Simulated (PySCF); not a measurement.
# C2H6Ge: core binding energies at several levels of theory

Aim: compute the core binding energies of C2H6Ge (`C=[CH][GeH3]`) at several levels, and see how far they spread and what each costs.

The runs use PySCF 2.14.0, with density-fitted response routines of our own; the level of theory stands in each step. All values are computed, except where a source is named. Atoms count from 0, in the outputs and in this text.

### Step 1. The starting structure

9 atoms, charge 0, multiplicity 1; geometry from: GFN2-xTB. The atoms were then displaced at random by about 0.01 Å, so the start is not that level's minimum.

Bonds of the start (Å): C0–C1 1.34, C1–Ge2 1.96, C0–H3 1.08, C0–H4 1.05, C1–H5 1.09, Ge2–H6 1.48, Ge2–H7 1.48, Ge2–H8 1.50.

### Step 2. Relaxing the molecule at PBE0-D3(BJ)/def2-SVP

What the job is given:

```
{"job": {"xc": "PBE0", "basis": "def2-SVP", "d3": "d3bj", "grid": 1, "shake": 0.01, "kind": "geom"}, "charge": 0, "multiplicity": 1}
C      1.567770    -0.207510    -0.288730
C      0.552730     0.027360     0.557640
Ge    -1.337130     0.112800     0.051770
H      1.394150    -0.325500    -1.349440
H      2.579430    -0.230260     0.001970
H      0.784960     0.177990     1.606950
H     -2.102840    -0.926010     0.784640
H     -1.468460    -0.090460    -1.412690
H     -1.912810     1.444440     0.441410
```

The run is started by

```
$ OMP_NUM_THREADS=1 python probes_run.py task.json out
```

The driver reads the jobs from task.json and runs them one after another.

Output:

```text
step   0  E = -2156.10067701  max force = 0.036933
step   1  E = -2156.10480207  max force = 0.011710
step   2  E = -2156.10527732  max force = 0.001211
step   3  E = -2156.10532018  max force = 0.000631
step   4  E = -2156.10533751  max force = 0.000712
step   5  E = -2156.10534676  max force = 0.000356
optimisation converged
```

It took 17 s on 1 thread of Arm Neoverse V1, shared host; peak memory 0.36 GiB.

Along the way:

```tsv
step	energy from step 0 (eV)	largest force component (eV/Å)
0	0.0000	1.8992
1	-0.1122	0.6022
2	-0.1252	0.0623
3	-0.1263	0.0324
4	-0.1268	0.0366
5	-0.1271	0.0183
```

Close pairs (by a distance rule), those that changed most:

```tsv
bond	before (Å)	after (Å)	change (Å)
Ge2–H6	1.484	1.541	+0.057
Ge2–H7	1.484	1.540	+0.056
C0–H4	1.053	1.096	+0.043
Ge2–H8	1.502	1.542	+0.040
C1–Ge2	1.958	1.939	-0.019
C0–H3	1.081	1.096	+0.015
C1–H5	1.085	1.097	+0.012
C0–C1	1.342	1.336	-0.007
```

The next job starts from the end point, and lists it.

```tsv
at the end point	value
point group (found at 0.08 Å tolerance)	C1
rotational constants (GHz, main isotopes)	32.684, 3.799, 3.553
dipole moment (D)	0.60
```

### Step 3. X-ray photoelectron lines: SCAN, X2C

What the job is given:

```
{"job": {"kind": "xps"}, "charge": 0, "multiplicity": 1}
C      1.544706     0.004209    -0.349948
C      0.564702     0.039445     0.557059
Ge    -1.318057    -0.018450     0.095011
H      1.340615    -0.059767    -1.424824
H      2.601162     0.036608    -0.060810
H      0.832982     0.097524     1.619507
H     -2.016146    -1.177985     0.832493
H     -1.445939    -0.222346    -1.425966
H     -2.020653     1.294177     0.495371
```

With the program's defaults for keys left out, this is: delta-SCF UKS SCAN, pcX-2 on the ionised atom, pcseg-1 elsewhere, spin-free X2C.

Output:

```text
ground state, core basis on atom 0 (C), 116 functions
  cycle   1  E = -2173.69022975  |g| = 3.71e-01
  cycle   2  E = -2173.65631478  |g| = 4.95e-01
  cycle   3  E = -2173.72671085  |g| = 3.84e-02
  cycle   4  E = -2173.72698415  |g| = 3.15e-02
  cycle   5  E = -2173.72723419  |g| = 9.23e-03
  cycle   6  E = -2173.72726314  |g| = 1.24e-03
  cycle   7  E = -2173.72726508  |g| = 4.19e-04
  E(ground) = -2173.86103835 Eh
hole in C 1s of atom 0
  cycle   1  E = -2162.47103161  |g| = 1.50e+00
  cycle   2  E = -2161.24102204  |g| = 1.99e+00
  cycle   3  E = -2162.93476733  |g| = 4.23e-01
  cycle   4  E = -2163.00528332  |g| = 2.77e-01
  cycle   5  E = -2163.04291977  |g| = 1.31e-01
  cycle   6  E = -2163.05130269  |g| = 1.80e-02
  cycle   7  E = -2163.05152951  |g| = 6.03e-03
  cycle   8  E = -2163.05157519  |g| = 2.66e-03
  cycle   9  E = -2163.05159132  |g| = 1.38e-03
  cycle  10  E = -2163.05159962  |g| = 6.40e-04
  cycle  11  E = -2163.05160154  |g| = 2.10e-04
  E(ion) = -2163.18471536 Eh   <S^2> = 0.7913   hole on atom = 1.000   binding energy = 290.518 eV
ground state, core basis on atom 1 (C), 116 functions
  cycle   1  E = -2173.72838551  |g| = 6.22e-02
  cycle   2  E = -2173.72750797  |g| = 6.40e-02
  cycle   3  E = -2173.72819019  |g| = 3.95e-02
  cycle   4  E = -2173.72861424  |g| = 4.05e-03
  cycle   5  E = -2173.72862423  |g| = 7.56e-04
  cycle   6  E = -2173.72862416  |g| = 2.32e-04
  E(ground) = -2173.86232404 Eh
hole in C 1s of atom 1
  cycle   1  E = -2162.47294991  |g| = 1.51e+00
  cycle   2  E = -2161.59275490  |g| = 1.93e+00
  cycle   3  E = -2162.93931488  |g| = 5.04e-01
  cycle   4  E = -2163.01328511  |g| = 2.86e-01
  cycle   5  E = -2163.05781145  |g| = 5.61e-02
  cycle   6  E = -2163.05957413  |g| = 9.69e-03
  cycle   7  E = -2163.05969849  |g| = 4.71e-03
  cycle   8  E = -2163.05974914  |g| = 3.24e-03
  cycle   9  E = -2163.05977764  |g| = 2.15e-03
  cycle  10  E = -2163.05979054  |g| = 1.04e-03
  cycle  11  E = -2163.05979660  |g| = 4.11e-04
  E(ion) = -2163.19271695 Eh   <S^2> = 0.8094   hole on atom = 1.000   binding energy = 290.335 eV
```

Wall time 8.2 s (1 thread of Arm Neoverse V1, shared host); peak memory 0.36 GiB.

Binding energies by hole, beside the orbital energy of the ground state; the difference holds orbital relaxation and, for a density functional, its self-interaction error:

```tsv
hole	stands for	environment	ΔSCF (eV)	−ε (eV)	⟨S²⟩
C1s on C0	C0	terminal =CH2 carbon	290.52	273.9	0.791
C1s on C1	C1	alkene CH	290.33	273.9	0.809
```

### Step 4. Core holes by ΔSCF: B3LYP, X2C

Settings changed since step 3:

```diff
@@ -1,2 +1,2 @@
-{"job": {"kind": "xps"}, "charge": 0, "multiplicity": 1}
+{"job": {"kind": "xps", "xc": "B3LYP"}, "charge": 0, "multiplicity": 1}
 C      1.544706     0.004209    -0.349948
```

Level: delta-SCF UKS B3LYP, pcX-2 on the ionised atom, pcseg-1 elsewhere, spin-free X2C.

Output:

```text
ground state, core basis on atom 0 (C), 116 functions
  cycle   1  E = -2173.83946562  |g| = 3.06e-01
  cycle   2  E = -2173.82609296  |g| = 3.71e-01
  cycle   3  E = -2173.86451019  |g| = 2.15e-02
  cycle   4  E = -2173.86463106  |g| = 1.20e-02
  cycle   5  E = -2173.86466048  |g| = 5.88e-03
  cycle   6  E = -2173.86466897  |g| = 5.80e-04
  cycle   7  E = -2173.86466854  |g| = 1.11e-04
  E(ground) = -2173.86853308 Eh
hole in C 1s of atom 0
  cycle   1  E = -2162.61243031  |g| = 1.51e+00
  cycle   2  E = -2161.79540646  |g| = 1.87e+00
  cycle   3  E = -2163.13026881  |g| = 3.07e-01
  cycle   4  E = -2163.17696484  |g| = 9.44e-02
  cycle   5  E = -2163.18179468  |g| = 4.59e-02
  cycle   6  E = -2163.18280155  |g| = 7.56e-03
  cycle   7  E = -2163.18285683  |g| = 3.08e-03
  cycle   8  E = -2163.18287571  |g| = 1.43e-03
  cycle   9  E = -2163.18288424  |g| = 5.98e-04
  cycle  10  E = -2163.18288499  |g| = 1.58e-04
  E(ion) = -2163.18665544 Eh   <S^2> = 0.7720   hole on atom = 1.000   binding energy = 290.669 eV
ground state, core basis on atom 1 (C), 116 functions
  cycle   1  E = -2173.86553757  |g| = 4.32e-02
  cycle   2  E = -2173.86537081  |g| = 3.06e-02
  cycle   3  E = -2173.86544390  |g| = 2.55e-02
  cycle   4  E = -2173.86561100  |g| = 2.44e-03
  cycle   5  E = -2173.86561420  |g| = 1.94e-04
  E(ground) = -2173.86940538 Eh
hole in C 1s of atom 1
  cycle   1  E = -2162.61505069  |g| = 1.52e+00
  cycle   2  E = -2161.85899278  |g| = 1.89e+00
  cycle   3  E = -2163.11817796  |g| = 4.04e-01
  cycle   4  E = -2163.16883595  |g| = 2.14e-01
  cycle   5  E = -2163.19233013  |g| = 3.07e-02
  cycle   6  E = -2163.19287879  |g| = 4.75e-03
  cycle   7  E = -2163.19293047  |g| = 2.56e-03
  cycle   8  E = -2163.19296275  |g| = 1.21e-03
  cycle   9  E = -2163.19296798  |g| = 4.91e-04
  E(ion) = -2163.19675986 Eh   <S^2> = 0.7767   hole on atom = 1.000   binding energy = 290.417 eV
```

Wall time 9 s (1 thread of Arm Neoverse V1, shared host); peak memory 0.43 GiB.

The holes in one table. −ε is the ground-state orbital energy:

```tsv
hole	stands for	environment	ΔSCF (eV)	−ε (eV)	⟨S²⟩
C1s on C0	C0	terminal =CH2 carbon	290.67	277.3	0.772
C1s on C1	C1	alkene CH	290.42	277.2	0.777
```

### Step 5. Core holes by ΔSCF: PBE0, X2C

Settings changed since step 4:

```diff
@@ -1,2 +1,2 @@
-{"job": {"kind": "xps", "xc": "B3LYP"}, "charge": 0, "multiplicity": 1}
+{"job": {"kind": "xps", "xc": "PBE0"}, "charge": 0, "multiplicity": 1}
 C      1.544706     0.004209    -0.349948
```

Level: delta-SCF UKS PBE0, pcX-2 on the ionised atom, pcseg-1 elsewhere, spin-free X2C.

Output:

```text
ground state, core basis on atom 0 (C), 116 functions
  cycle   1  E = -2173.41875997  |g| = 2.67e-01
  cycle   2  E = -2173.41417420  |g| = 2.91e-01
  cycle   3  E = -2173.43782140  |g| = 1.77e-02
  cycle   4  E = -2173.43790685  |g| = 7.85e-03
  cycle   5  E = -2173.43791926  |g| = 4.31e-03
  cycle   6  E = -2173.43792473  |g| = 4.23e-04
  E(ground) = -2173.44105462 Eh
hole in C 1s of atom 0
  cycle   1  E = -2162.20647526  |g| = 1.51e+00
  cycle   2  E = -2161.59194321  |g| = 1.73e+00
  cycle   3  E = -2162.73007643  |g| = 2.96e-01
  cycle   4  E = -2162.77314812  |g| = 7.79e-02
  cycle   5  E = -2162.77648086  |g| = 1.36e-02
  cycle   6  E = -2162.77662831  |g| = 7.63e-03
  cycle   7  E = -2162.77669204  |g| = 4.11e-03
  cycle   8  E = -2162.77672893  |g| = 1.86e-03
  cycle   9  E = -2162.77674557  |g| = 7.31e-04
  cycle  10  E = -2162.77674691  |g| = 1.77e-04
  E(ion) = -2162.77978997 Eh   <S^2> = 0.7826   hole on atom = 1.000   binding energy = 290.108 eV
ground state, core basis on atom 1 (C), 116 functions
  cycle   1  E = -2173.43938239  |g| = 5.95e-02
  cycle   2  E = -2173.43921297  |g| = 3.17e-02
  cycle   3  E = -2173.43918558  |g| = 3.31e-02
  cycle   4  E = -2173.43947348  |g| = 7.40e-04
  cycle   5  E = -2173.43946985  |g| = 1.46e-04
  E(ground) = -2173.44253441 Eh
hole in C 1s of atom 1
  cycle   1  E = -2162.20755666  |g| = 1.52e+00
  cycle   2  E = -2161.60386302  |g| = 1.78e+00
  cycle   3  E = -2162.71776208  |g| = 3.85e-01
  cycle   4  E = -2162.76774431  |g| = 1.85e-01
  cycle   5  E = -2162.78520417  |g| = 2.67e-02
  cycle   6  E = -2162.78566812  |g| = 5.65e-03
  cycle   7  E = -2162.78576431  |g| = 3.47e-03
  cycle   8  E = -2162.78583179  |g| = 1.60e-03
  cycle   9  E = -2162.78584268  |g| = 5.92e-04
  cycle  10  E = -2162.78584233  |g| = 1.18e-04
  E(ion) = -2162.78890426 Eh   <S^2> = 0.7910   hole on atom = 1.000   binding energy = 289.900 eV
```

Run time: 8.6 s. Hardware: 1 thread of Arm Neoverse V1, shared host; peak memory 0.43 GiB.

The holes in one table. −ε is the ground-state orbital energy:

```tsv
hole	stands for	environment	ΔSCF (eV)	−ε (eV)	⟨S²⟩
C1s on C0	C0	terminal =CH2 carbon	290.11	278.6	0.783
C1s on C1	C1	alkene CH	289.90	278.7	0.791
```

### Step 6. X-ray photoelectron lines: PBE, X2C

Settings changed since step 5:

```diff
@@ -1,2 +1,2 @@
-{"job": {"kind": "xps", "xc": "PBE0"}, "charge": 0, "multiplicity": 1}
+{"job": {"kind": "xps", "xc": "PBE"}, "charge": 0, "multiplicity": 1}
 C      1.544706     0.004209    -0.349948
```

Method: delta-SCF UKS PBE, pcX-2 on the ionised atom, pcseg-1 elsewhere, spin-free X2C.

Output:

```text
ground state, core basis on atom 0 (C), 116 functions
  cycle   1  E = -2173.33709631  |g| = 3.95e-01
  cycle   2  E = -2173.27084269  |g| = 6.14e-01
  cycle   3  E = -2173.37944523  |g| = 4.14e-02
  cycle   4  E = -2173.38002656  |g| = 1.71e-02
  cycle   5  E = -2173.38006614  |g| = 1.33e-02
  cycle   6  E = -2173.38011900  |g| = 1.28e-03
  cycle   7  E = -2173.38011886  |g| = 3.71e-04
  E(ground) = -2173.38443158 Eh
hole in C 1s of atom 0
  cycle   1  E = -2162.16283303  |g| = 1.52e+00
  cycle   2  E = -2160.42673695  |g| = 2.23e+00
  cycle   3  E = -2162.56847434  |g| = 4.91e-01
  cycle   4  E = -2162.61895926  |g| = 4.60e-01
  cycle   5  E = -2162.72194809  |g| = 1.46e-01
  cycle   6  E = -2162.73235008  |g| = 2.72e-02
  cycle   7  E = -2162.73279714  |g| = 5.11e-03
  cycle   8  E = -2162.73281793  |g| = 9.42e-04
  cycle   9  E = -2162.73281910  |g| = 4.87e-04
  E(ion) = -2162.73702443 Eh   <S^2> = 0.7711   hole on atom = 1.000   binding energy = 289.731 eV
ground state, core basis on atom 1 (C), 116 functions
  cycle   1  E = -2173.38105414  |g| = 7.41e-02
  cycle   2  E = -2173.38021141  |g| = 6.00e-02
  cycle   3  E = -2173.37982275  |g| = 7.06e-02
  cycle   4  E = -2173.38118919  |g| = 4.85e-03
  cycle   5  E = -2173.38119491  |g| = 4.81e-04
  E(ground) = -2173.38541114 Eh
hole in C 1s of atom 1
  cycle   1  E = -2162.16212927  |g| = 1.53e+00
  cycle   2  E = -2160.94215568  |g| = 2.16e+00
  cycle   3  E = -2162.59983889  |g| = 5.43e-01
  cycle   4  E = -2162.66583231  |g| = 3.60e-01
  cycle   5  E = -2162.73641268  |g| = 7.36e-02
  cycle   6  E = -2162.73959740  |g| = 1.13e-02
  cycle   7  E = -2162.73968403  |g| = 2.63e-03
  cycle   8  E = -2162.73969030  |g| = 1.17e-03
  cycle   9  E = -2162.73969488  |g| = 5.39e-04
  cycle  10  E = -2162.73969371  |g| = 1.46e-04
  E(ion) = -2162.74391211 Eh   <S^2> = 0.7760   hole on atom = 1.000   binding energy = 289.570 eV
```

It took 4.9 s on 1 thread of Arm Neoverse V1, shared host; peak memory 0.43 GiB.

The holes in one table. −ε is the ground-state orbital energy:

```tsv
hole	stands for	environment	ΔSCF (eV)	−ε (eV)	⟨S²⟩
C1s on C0	C0	terminal =CH2 carbon	289.73	269.4	0.771
C1s on C1	C1	alkene CH	289.57	269.4	0.776
```

(Continued in part 2 of 2.)
